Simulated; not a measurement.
# CuRuSe2 (NaFeO2 type): one cell, many starting occupations, part 2 of 4

Task: map the metastable states of CuRuSe2 (NaFeO2 type) by varying the start. Cell and atoms stay fixed. The cell was built by placing the elements on the sites of a structure type; the runs don't test whether it is the stable form.

DFT PBE+U (U_eff = 5 eV on Ru d, around-mean-field double counting), plane waves, PAW. The steps go on from the part before.

## Step 3: Natural orbitals of the symmetric run, filled by rank

Input file input.yaml:

```yaml
crystal:
  lattice:
    - [1.90842244, 1.10182821, 6.92830171]
    - [-1.90842244, 1.10182821, 6.92830171]
    - [0.0, -2.20365642, 6.92830171]
  atoms:
    - { symbol: Cu, position: [0.5, 0.5, 0.5] }
    - { symbol: Ru, position: [0.0, 0.0, 0.0], spin: 5.0 }
    - { symbol: Se, position: [0.2667, 0.2667, 0.2667] }
    - { symbol: Se, position: [0.7333, 0.7333, 0.7333] }
basis:
  ecutwfc: 420
  ecutrho_ratio: 4
kpoints:
  mp_grid: { grid: [6, 6, 6] }
hamiltonian:
  xc: pbe
  hubbard:
    sites:
      - { site: 1, l: d, u_eff: 5.0, starting_ns: [{ spin: up, occupation_matrix: s1up }, { spin: down, occupation_matrix: s1down }] }
    double_counting: amf
    occupation_matrices:
      s1up:
        matrix:
          - [0.97, 0.0, 0.0, 0.0, 0.0]
          - [0.0, 0.97, 0.0, 0.0, 0.0]
          - [0.0, 0.0, 0.97, 0.0, 0.0]
          - [0.0, 0.0, 0.0, 0.97, 0.0]
          - [0.0, 0.0, 0.0, 0.0, 0.97]
      s1down:
        matrix:
          - [0.02, 0.0, 0.0, 0.0, 0.0]
          - [0.0, 0.02, 0.0, 0.0, 0.0]
          - [0.0, 0.0, 0.02, 0.0, 0.0]
          - [0.0, 0.0, 0.0, 0.02, 0.0]
          - [0.0, 0.0, 0.0, 0.0, 0.02]
    ns_hold: { iters: 10 }
scf:
  occupations: { method: gaussian, width: 0.05 }
  lower_state_search: "off"
  max_iter: 150
output:
  forces: true
  stress: true
  eigenvalues: true
  populations: true
  hubbard: { sites: [{ site: 1, l: d }] }
  write_density: true
  write_potential: true
  elf: true
  volumetric_format: npy
magnetization:
  spin_polarized: true
```

At this filling each channel is wholly full or empty, so no choice of orbitals remains. The typed matrices put 0.97 on the chosen orbitals and 0.02 on the others, and are held for 10 cycles.

Run with:

```sh
$ dft run input.yaml --threads 2 --pin off --max-ram 3072MiB --backend cpu --events-out ev --progress --plain --runs-dir out
```

Log:

```text
Warning: RAYON_NUM_THREADS=2 ignored (pool sized by the plan → 2); use --threads N
basis.fft_grid_basis auto: the FFT boxes are laid along the combinations [[1, -1, 0], [0, 1, 0], [0, -1, 1]] of the cell's own vectors, 3.817, 7.270 and 3.817 Å long. The dense box has 27×50×27 points. Along the cell's own vectors, as sized, it would have 50×50×50, 3.43 times as many. Of the 12 symmetry operations that the crystal satisfies within crystal.symmetry.tolerance (time reversal apart; of a slab, those that keep its plane) the dense box along the cell's own vectors carries 12, and the one as laid loses 8 of those. basis.fft_grid_basis: typed keeps the cell's own vectors: state it where this run's energies or levels are differenced outside the engine with another run's, or held beside a run that keeps those vectors. Those combinations have planes normal to reciprocal vector 3, as the cell's own vectors have. Each planar average written beside output.write_density, output.write_potential has a row for each plane of the box: 27. The volumetric files lie along those combinations, not along the cell's own vectors: a cube or XSF file states them, and fields.json those of NumPy files.
Cu: projections on atomic orbitals take those of the free atom [Ne] 3s2 3p6 3d10 4s1, of charge +0.00 (hamiltonian.pseudopotentials.projection_atoms); the dataset's partial waves leave at most 2.0e-6 of an orbital's norm unspanned inside its sphere
Ru: projections on atomic orbitals take those of the free atom [Ar 3d10] 4s2 4p6 4d7 5s1, of charge +0.00 (hamiltonian.pseudopotentials.projection_atoms); the dataset's partial waves leave at most 8.1e-6 of an orbital's norm unspanned inside its sphere
Se: projections on atomic orbitals take those of the free atom [Ar] 3d10 4s2 4p4, of charge +0.00 (hamiltonian.pseudopotentials.projection_atoms); the dataset's partial waves leave at most 2.3e-6 of an orbital's norm unspanned inside its sphere
Engine: dft, x86_64-unknown-linux-gnu
Pseudopotentials: kind: paw
Pseudopotential: Cu, paw, valence charge 19, recommended cutoff 420 eV (normal), Cu.paw
Pseudopotential: Ru, paw, valence charge 16, recommended cutoff 420 eV (normal), Ru.paw
Pseudopotential: Se, paw, valence charge 16, recommended cutoff 420 eV (normal), Se.paw
Functional definition: PBE
  parameter kappa = 0.804
  parameter beta = 0.06672455060314922
  exchange = pbe_x(kappa = kappa, mu = beta*pi^2/3)
  correlation = pbe_c(beta = beta)
Crystal: 4 atoms, lattice volume = 87.411 Å³
Basis set: ecut = 420 eV, 1697 PW (Γ), FFT grids on a1−a2, a2, −a2+a3, exchange–correlation on 54×100×54 points (8 copies of the dense FFT grid, shifted against one another)
Bands: 44, of which v1, the nominal top of the filled ones, is band 34 counted from 1 (33 counted from 0)
Symmetry: 12 space group operations
Space group: R-3m (ITA 166), of the structure as read, at distance tolerance 4.4e-5 Å
Magnetic group: BNS 166.97 (UNI 1327), of the structure as read, at distance tolerance 4.4e-5 Å
k-points: 32 of 216
Non-local potential: Cu, projectors of the file, l = 0: 3, l = 1: 2, l = 2: 3, l = 3: 1
Non-local potential: Ru, projectors of the file, l = 0: 3, l = 1: 2, l = 2: 2, l = 3: 1
Non-local potential: Se, projectors of the file, l = 0: 2, l = 1: 2, l = 2: 3, l = 3: 1
PAW form: soft (Blöchl's): semilocal exchange-correlation on the pseudo side does not see the compensation charge
PAW one-centre angular grid: Cu, 590 points (default); XC on 64 Gauss nodes
PAW one-centre angular grid: Ru, 590 points (default); XC on 64 Gauss nodes
PAW one-centre angular grid: Se, 590 points (default); XC on 64 Gauss nodes
Initial density: superposition of atomic densities (chi_scale 0.1, normalization cell, long waves kept (reshape's long-wave potential 0.25 eV rms))
Starting moments: Σ|m| = 5 μB on 1 of 4 sites
Initial wavefunctions: pseudopotential atomic-orbital guess
Functional: x = pbe(κ = 0.804, μ = 0.2195149727645171), c = pbe(β = 0.06672455060314922)
SCF iter   1: F=—  HF=-23441.960890 eV  |F-HF|=—  |Δ(HF+E_count)|=         —  Δρ=1.19e-1 (↑1.19e-1 ↓4.09e-2)  dr2=2.82e1  dr2_m=3.91e0  M=2.950 μB ∫|m|=3.253 μB  β_m=0.30  ethr=3.10e-3  ⟨swp⟩=6.0  Hψ=10079  notcnv=0  defer=1
preconditioner: auto → Kerker (q_TF=auto, 2.610 Å⁻¹)  [metal: Δε(μ)=0.007 eV  Ē_g=9.717 eV  σ=0.050 eV  W_gap=0.08  n_scr=28 (ndim 8)  ℏωp=22.1 eV  f_vac=0.037  D(μ)=3.37/eV (n_scr^D=28)]
spin=Collinear: Kerker preconditioning applied to the charge; magnetization (m = ρ↑ − ρ↓) channel mixes plain (no charge-response kernel on spin).
SCF iter   2: F=—  HF=-23439.848613 eV  |F-HF|=—  |Δ(HF+E_count)|=    2.11e0  Δρ=6.94e-2 (↑6.94e-2 ↓4.81e-2)  dr2=3.10e0  dr2_m=2.61e0  M=2.397 μB ∫|m|=2.577 μB  β_m=0.30  ethr=3.10e-3  ⟨swp⟩=2.8  Hψ=5012  notcnv=0  defer=292
preconditioner: auto → Resta (q_TF=auto, 2.610 Å⁻¹)  ε∞=6.7  [insulator: Δε(μ)=0.058 eV  Ē_g=9.256 eV  σ=0.050 eV  W_gap=0.59  n_scr=28 (ndim 8)  ℏωp=22.1 eV  f_vac=0.043  D(μ)=2.51/eV (n_scr^D=22)  ε∞_Penn≈6.7]
spin=Collinear: Resta preconditioning applied to the charge; magnetization (m = ρ↑ − ρ↓) channel mixes plain (no charge-response kernel on spin).
SCF iter   3: F=—  HF=-23439.979504 eV  |F-HF|=—  |Δ(HF+E_count)|=   1.31e-1  Δρ=5.83e-2 (↑4.76e-2 ↓5.83e-2)  dr2=3.50e-1  dr2_m=2.18e0  M=1.778 μB ∫|m|=2.005 μB  β_m=0.30  ethr=3.10e-3  ⟨swp⟩=2.0  Hψ=3705  notcnv=0  defer=311
SCF iter   4: F=—  HF=-23440.284120 eV  |F-HF|=—  |Δ(HF+E_count)|=   3.05e-1  Δρ=4.11e-2 (↑4.11e-2 ↓4.10e-2)  dr2=6.65e-2  dr2_m=1.32e0  M=1.653 μB ∫|m|=1.852 μB  β_m=0.30  ethr=5.23e-4  ⟨swp⟩=2.2  Hψ=3945  notcnv=0  defer=308
SCF iter   5: F=—  HF=-23440.495616 eV  |F-HF|=—  |Δ(HF+E_count)|=   2.11e-1  Δρ=3.38e-2 (↑3.38e-2 ↓3.30e-2)  dr2=3.01e-2  dr2_m=8.83e-1  M=1.467 μB ∫|m|=1.646 μB  β_m=0.30  ethr=9.93e-5  ⟨swp⟩=2.1  Hψ=4415  notcnv=0  defer=309
SCF iter   6: F=—  HF=-23440.636988 eV  |F-HF|=—  |Δ(HF+E_count)|=   1.41e-1  Δρ=2.74e-2 (↑2.74e-2 ↓2.59e-2)  dr2=2.55e-2  dr2_m=5.60e-1  M=1.339 μB ∫|m|=1.487 μB  β_m=0.30  ethr=4.50e-5  ⟨swp⟩=2.1  Hψ=4843  notcnv=0  defer=305
SCF iter   7: F=—  HF=-23440.729378 eV  |F-HF|=—  |Δ(HF+E_count)|=   9.24e-2  Δρ=2.34e-2 (↑2.09e-2 ↓2.34e-2)  dr2=2.87e-2  dr2_m=3.91e-1  M=1.211 μB ∫|m|=1.326 μB  β_m=0.30  ethr=3.81e-5  ⟨swp⟩=2.0  Hψ=3889  notcnv=0  defer=305
SCF iter   8: F=—  HF=-23440.811494 eV  |F-HF|=—  |Δ(HF+E_count)|=   8.21e-2  Δρ=2.03e-2 (↑2.03e-2 ↓1.26e-2)  dr2=2.35e-1  dr2_m=2.01e-1  M=1.220 μB ∫|m|=1.317 μB  β_m=0.30  ethr=3.81e-5  ⟨swp⟩=2.1  Hψ=3871  notcnv=0  defer=300
Mixer restart at iter 8: flushing history
spin-set hold released at iteration 8 (site moments contracting): the magnetisation degrees of freedom join the quasi-Newton model from the next iteration; the mixer history was flushed
SCF iter   9: F=—  HF=-23440.836174 eV  |F-HF|=—  |Δ(HF+E_count)|=   2.47e-2  Δρ=1.72e-2 (↑1.33e-2 ↓1.72e-2)  dr2=4.06e-2  dr2_m=1.86e-1  M=1.058 μB ∫|m|=1.141 μB  β_m=0.48  ethr=3.81e-5  ⟨swp⟩=2.0  Hψ=4381  notcnv=0  defer=302
[... 19 lines left out ...]
SCF iter  28: F=—  HF=-23442.152445 eV  |F-HF|=—  |Δ(HF+E_count)|=   5.50e-6  Δρ=6.61e-5 (↑6.61e-5 ↓6.10e-5)  dr2=1.16e-5  dr2_m=2.88e-7  M=0.004 μB ∫|m|=0.007 μB  β_m=0.86  ethr=5.29e-9  ⟨swp⟩=2.0  Hψ=4684  notcnv=0  defer=283
SCF iter  29: F=—  HF=-23442.152445 eV  |F-HF|=—  |Δ(HF+E_count)|=   1.18e-7  Δρ=3.63e-5 (↑3.63e-5 ↓3.37e-5)  dr2=2.98e-6  dr2_m=1.44e-7  M=0.003 μB ∫|m|=0.006 μB  β_m=0.93  ethr=5.29e-9  ⟨swp⟩=1.4  Hψ=2585  notcnv=0  defer=283
SCF iter  30: F=—  HF=-23442.152445 eV  |F-HF|=—  |Δ(HF+E_count)|=   6.74e-7  Δρ=1.15e-5 (↑1.09e-5 ↓1.15e-5)  dr2=6.50e-8  dr2_m=7.77e-8  M=0.003 μB ∫|m|=0.005 μB  β_m=0.97  ethr=1.49e-10  ⟨swp⟩=11.9  Hψ=20884  notcnv=0
SCF iter  31: F=—  HF=-23442.152446 eV  |F-HF|=—  |Δ(HF+E_count)|=   6.47e-7  Δρ=1.01e-5 (↑7.61e-6 ↓1.01e-5)  dr2=9.39e-8  dr2_m=4.36e-8  M=0.002 μB ∫|m|=0.004 μB  β_m=0.98  ethr=9.70e-11  ⟨swp⟩=8.0  Hψ=16319  notcnv=0
SCF iter  32: F=—  HF=-23442.152447 eV  |F-HF|=—  |Δ(HF+E_count)|=   7.78e-7  Δρ=9.75e-6 (↑9.75e-6 ↓8.35e-6)  dr2=2.38e-7  dr2_m=1.26e-8  M=0.001 μB ∫|m|=0.001 μB  β_m=0.99  ethr=9.70e-11  ⟨swp⟩=9.0  Hψ=18979  notcnv=0
iter 33 did not close the SCF: its close was put off for a magnetic moment that had not settled (scf_convergence_deferred on its scf_iter line)
SCF iter  33: F=-23442.152447 eV  HF=-23442.152447 eV  |F-HF|=1.75e-8  |Δ(HF+E_count)|=   8.98e-8  Δρ=4.63e-6 (↑4.63e-6 ↓2.18e-6)  dr2=2.25e-8  dr2_m=4.04e-9  M=0.000 μB ∫|m|=0.001 μB  β_m=1.00  ethr=9.70e-11  ⟨swp⟩=5.0  Hψ=16156  notcnv=0
iter 34 did not close the SCF: its close was put off for a magnetic moment that had not settled (scf_convergence_deferred on its scf_iter line)
SCF iter  34: F=-23442.152447 eV  HF=-23442.152447 eV  |F-HF|=1.31e-8  |Δ(HF+E_count)|=   3.27e-8  Δρ=2.41e-6 (↑2.41e-6 ↓1.85e-6)  dr2=1.03e-8  dr2_m=3.87e-10  M=0.000 μB ∫|m|=0.000 μB  β_m=0.93  ethr=3.36e-11  ⟨swp⟩=5.0  Hψ=15320  notcnv=0
SCF iter  35: F=-23442.152447 eV  HF=-23442.152447 eV  |F-HF|=2.50e-9  |Δ(HF+E_count)|=   2.26e-9  Δρ=1.08e-6 (↑1.08e-6 ↓8.23e-7)  dr2=2.05e-9  dr2_m=5.17e-11  M=0.000 μB ∫|m|=0.000 μB  ethr=1.54e-11  ⟨swp⟩=4.9  Hψ=14799  notcnv=0
WARN: the starting moments were not kept: the SCF closed with an absolute magnetisation of 7.9e-5 μB, where they sum to 5 μB in size (1 site). That is at most 0.1 of that sum. Measured as dr2_m measures the in/out step, that magnetisation stands 1.3e-9 eV from none, at or under the dr2_threshold of 1.0e-7 eV: it is no larger than a step whose dr2_m would equal this threshold. The system may hold no moment; this SCF shows only that its start led to no more than that. To try another start: raise the starting moments (crystal.atoms[].spin, magnetization.per_species, magnetization.initial_magnetization, or on a non-collinear deck that types none of these the spinor_matrix: blocks that start its atoms; where the total moment is fixed, keep their sum and leave initial_magnetization as it is; typed ones take the place of any that the run laid by itself, positive ones on a crystal's lanthanoids without a Hubbard term where scf.initial_density.shell_occupations: [] is typed) or, if the notice of its spin-set hold's release reads "site moments contracting" or "site moments show no strong build", lengthen the hold (scf.mixing.spin_hold: { on: { confirm: 4 } }). Each may lead to a state that holds a moment. A second SCF, from the converged charge density, with the starting moments and any scf.initial_density.shell_occupations laid on it anew, would have followed, and was not run: the deck does not ask for one (magnetization.retry_lost_moments is false, the default). To let it run, set magnetization.retry_lost_moments: true and run the deck again, where that key's refused combinations let it; where memory then withholds it, that run's warning says so.
SCF 1 converged in 35 iterations: F = -23442.152447 eV  dr2 = 2.05e-9
SCF converged after 35 iterations
Magnetization: 0.0001 μB (33.5000 up, 33.5000 down)
Absolute magnetization: 0.0001 μB (∫|ρ↑−ρ↓|, with the PAW one-centre terms)
Spin contamination: 0.0000 ħ² per cell (⟨S²⟩ above its minimum at these occupations)
Per-site moments (μB) at R_I (Å): [(1.319582788200359e-5, 1.2497528089101255), (1.292835384231614e-5, 1.0736287535866207), (1.426508769170061e-5, 1.0736287535866211), (1.4265087691948353e-5, 1.0736287535866207)]
Free energy (F): -23442.152447 eV
Harris-Foulkes:  -23442.152447 eV  (|F-HF|=2.50e-9)
Internal energy: -23442.148128 eV  (E = F + TS)
E sigma→0 (E₀):  -23442.150287 eV
Entropy (-TS):   -0.004319 eV (-1.080 meV/atom)
Fermi energy:    9.294947 eV
--- Per-component energies (eV) ---
  E_band       = -1444.243070
  E_kinetic    = 1044.349250
  E_local      = -11685.683869  (includes V_loc(G=0)·N_el)
  E_nonlocal   = -434.607992
  E_hartree    = 5223.581865
  E_xc         = -480.356962
  E_vxc        = -540.120168  (∫ρ·V_xc dr)
  E_hubbard    = -2.084317  (on-site DFT+U / exact-exchange correction)
  E_vhub       = -4.168636  (the Hubbard potential's part of the band-sum identity)
  E_paw        = -8965.829635  (= ΣΔE_a)
  E_vpaw       = -271.178324  (= ΣTr[D̂ρ^β])
  E_aug_tail   = -0.001149  (compensation charges beyond the density's cutoff)
  E_ewald      = -8141.515319
  E_smearing   = -0.004319  (= −TS)
  E_closure    = -0.000000  (closes the sum)
  Σ components = -23442.152447   (vs F -23442.152447, Δ=0.00e0)
DFT+U double counting: amf (around mean field; hamiltonian.hubbard.double_counting)
--- Specified on-site occupations, and those of the state reported ---
  electrons in the specified blocks: 4.9500 specified, 7.1310 found
  site 1 (l=d) ↓: largest change of an orbital's occupation 0.9377; electrons 0.1000 specified, 3.5655 found; spectral distance 1.6789
  site 1 (l=d) ↑: largest change of an orbital's occupation 0.6103; electrons 4.8500 specified, 3.5655 found; spectral distance 0.8642
--- Forces (eV/Å), atoms counted from 1 ---
  atom   1  Cu     0.00000000     0.00000000    -0.00000000
  atom   2  Ru     0.00000000     0.00000000    -0.00000000
  atom   3  Se    -0.00000000    -0.00000000    -0.63218290
  atom   4  Se     0.00000000     0.00000000     0.63218290
  max |Σ_I F_I| component: 1.11e-16 eV/Å
--- Stress (GPa, compression-positive) ---
       -7.080945      -0.000000      -0.000000
       -0.000000      -7.080945      -0.000000
       -0.000000      -0.000000      -8.390797
  P = ⅓ Tr σ = -7.5176 GPa (-75.176 kbar)
--- Band table (eV; the first three rows and the last of 64) ---
  k-point 0 ↑: bands = ["-101.5222", "-62.4315", "-58.9441", "-58.9441", "-58.9407", "-37.9172", "-37.9172", "-37.9164", "-37.9164", "-37.9149", "-37.9149", "-37.9059", "-37.9059", "-37.9058", "-37.9058", "-32.4635", "-32.4188", "-32.4188", "-3.9542", "-2.8045", "4.0642", "6.2990", "6.2990", "7.7943", "7.8698", "7.8698", "8.2790", "8.2790", "8.3838", "8.3838", "8.4389", "8.5622", "9.2730", "9.2730", "10.9534", "13.1465", "13.1465", "14.3703", "16.9767", "16.9767", "17.5106", "18.7309", "20.3426", "20.4637"]
  k-point 1 ↑: bands = ["-101.5222", "-62.4312", "-58.9442", "-58.9441", "-58.9407", "-37.9175", "-37.9173", "-37.9164", "-37.9162", "-37.9148", "-37.9147", "-37.9060", "-37.9058", "-37.9057", "-37.9055", "-32.4624", "-32.4243", "-32.4200", "-3.7334", "-2.7370", "4.4237", "5.8052", "6.5129", "7.1339", "7.5699", "7.8043", "7.8820", "8.2160", "8.2916", "8.3134", "8.4001", "8.6977", "9.2655", "9.4540", "11.3721", "12.7113", "12.8527", "15.2968", "16.5258", "17.7512", "17.8419", "17.8766", "18.7900", "19.5386"]
  k-point 2 ↑: bands = ["-101.5222", "-62.4307", "-58.9443", "-58.9442", "-58.9407", "-37.9178", "-37.9173", "-37.9165", "-37.9159", "-37.9146", "-37.9145", "-37.9059", "-37.9057", "-37.9055", "-37.9051", "-32.4602", "-32.4351", "-32.4225", "-3.2043", "-2.6333", "4.7949", "5.5410", "5.8024", "7.0176", "7.0889", "7.2810", "8.0216", "8.1864", "8.2104", "8.3594", "8.3931", "8.6831", "9.0337", "9.2027", "11.1293", "12.6454", "13.7052", "14.6053", "14.9571", "16.4085", "18.0147", "18.8218", "19.3163", "19.5465"]
  k-point 31 ↓: bands = ["-101.5222", "-62.4314", "-58.9441", "-58.9441", "-58.9407", "-37.9172", "-37.9172", "-37.9164", "-37.9164", "-37.9149", "-37.9149", "-37.9059", "-37.9059", "-37.9058", "-37.9058", "-32.4634", "-32.4188", "-32.4188", "-3.8732", "-2.9397", "4.8797", "6.2189", "6.3400", "6.3400", "7.9422", "7.9422", "8.0649", "8.0649", "8.2053", "8.2572", "8.2572", "8.8411", "9.5757", "9.5757", "12.9257", "12.9789", "12.9789", "14.3335", "14.9690", "18.0864", "18.0864", "18.6607", "18.6607", "20.2199"]
Occupation matrices written to <dir>
--- Löwdin populations: 4 sites ---
  site symbol       q [e]    m [muB]
     0     Cu     18.4892     0.0000
     1     Ru     15.6868     0.0000
     2     Se     16.3283     0.0000
     3     Se     16.3283     0.0000
  spilling = 0.002499 (of n_electrons = 67.000000)
--- Occupation matrices: 1 shell (run DFT+U table (all-electron-ortho-atomic); ε = 9.61e-4) ---
  Ru1 d_4D: site group D3d (-3m)
  Ru1 d_4D up     Tr n = 3.5655  λ = 0.360 0.360 0.931 0.958 0.958  [2× xz 0.33 (Eg 1.00) Eg(1.00) | z2 1.00 (T2g 1.00) A1g(1.00) | 2× x2-y2 0.33 (T2g 1.00) Eg(1.00)]
  Ru1 d_4D dn     Tr n = 3.5655  λ = 0.360 0.360 0.931 0.958 0.958  [2× xz 0.33 (Eg 1.00) Eg(1.00) | z2 1.00 (T2g 1.00) A1g(1.00) | 2× x2-y2 0.33 (T2g 1.00) Eg(1.00)]
  specified occupation → Ru1 d_4D up: matrix, ‖Δ‖_F = 0.8642, Tr Δ = +1.2845, displaced = 0.6422, d_λ = 0.8642; orbital distance = 0.0000
  specified occupation → Ru1 d_4D dn: matrix, ‖Δ‖_F = 1.6789, Tr Δ = -3.4655, displaced = 1.7327, d_λ = 1.6789; orbital distance = 0.0000
  Tr n, λ and their labels are of the run-group-symmetrised matrices; stabiliser: 24 of 24 elements of G0×{1,Θ} (closed), max defect 3.3e-5 at τ = 2.0e-4
```

It took 33 s on 2 threads of Intel Xeon Platinum 8375C at 2.90GHz (Ice Lake), shared host; peak memory 0.62 GiB.

It ends with no gap, pressure -7.5 GPa, no moment over 0.05 μB in any sphere, largest force component 0.63 eV/Å, 12 symmetry operations imposed. The program reports that the typed filling wasn't kept.

The shells' filling, with natural orbitals sorted by occupation:

| shell | channel | electrons | over 0.8 | 0.2 to 0.8 | under 0.2 |
| --- | --- | --- | --- | --- | --- |
| Ru 4d (atom 2) | up | 3.57 | 3 | 2 | 0 |
| Ru 4d (atom 2) | down | 3.57 | 3 | 2 | 0 |

Axes a, b and c in the maps are those of this run's conventional cell (a, b, c = 3.817, 3.817, 20.785 Å).

Density in a lattice plane of the grid's cell (edges 3.82 and 20.78 Å, at 0.000 of the third edge), which holds Cu and Ru and Se.

Values in e/Å³, 12 rows by 6 columns:
```
 0.07  0.09  0.20  0.31  0.20  0.09
 0.04  0.05  0.10  0.19  0.11  0.05
15.67  1.59  0.21  0.07  0.21  1.58
 0.17  0.16  0.27  0.47  0.27  0.16
 0.05  0.07  0.20  0.34  0.20  0.07
64.25  3.71  0.11  0.03  0.11  3.71
 0.05  0.07  0.20  0.34  0.20  0.07
 0.17  0.16  0.27  0.47  0.27  0.16
15.67  1.58  0.21  0.07  0.21  1.59
 0.04  0.05  0.11  0.19  0.10  0.05
 0.07  0.09  0.20  0.31  0.20  0.09
10.09  4.46  0.28  0.13  0.28  4.46
```
Columns run along the first of these edges and rows up along the second, over one cell in 6 and 12 even steps from the bottom left corner. Atoms in the plane (fractional): Cu at (0.00, 0.50), Ru at (0.00, 0.00), Se at (0.00, 0.27), Se at (0.00, 0.73).

ELF in the same plane.

Ten even steps from ' ' (0.03) to '@' (0.91):
```
++..++**++..
    ==**==  
            
##==..  ..==
--%%++  ++%%
##%%--::--%%
    ......  
  ..**%%**..
..  ::==::  
@@::      ::
..  ::==::  
  ..**%%**..
    ......  
##%%--::--%%
--%%++  ++%%
##==..  ..==
            
    ==**==  
++..++**++..
..##::..::##
```
Columns run along the first of these edges and rows up along the second, over one cell in 6 and 20 even steps from the bottom left corner. Atoms in the plane (fractional): Cu at (0.00, 0.50), Ru at (0.00, 0.00), Se at (0.00, 0.27), Se at (0.00, 0.73).

Both are smooth fields of the valence electrons: close to the nuclei they are not physical.

Outside the cores ELF peaks at 0.82 on the Se–Ru line, 0.9 Å from Se; 0.82 in the shell around Se, 0.8 Å from Se; 0.81 beside Se, off the lines to its neighbours, 0.9 Å from Se.

[end of part 2 of 4]
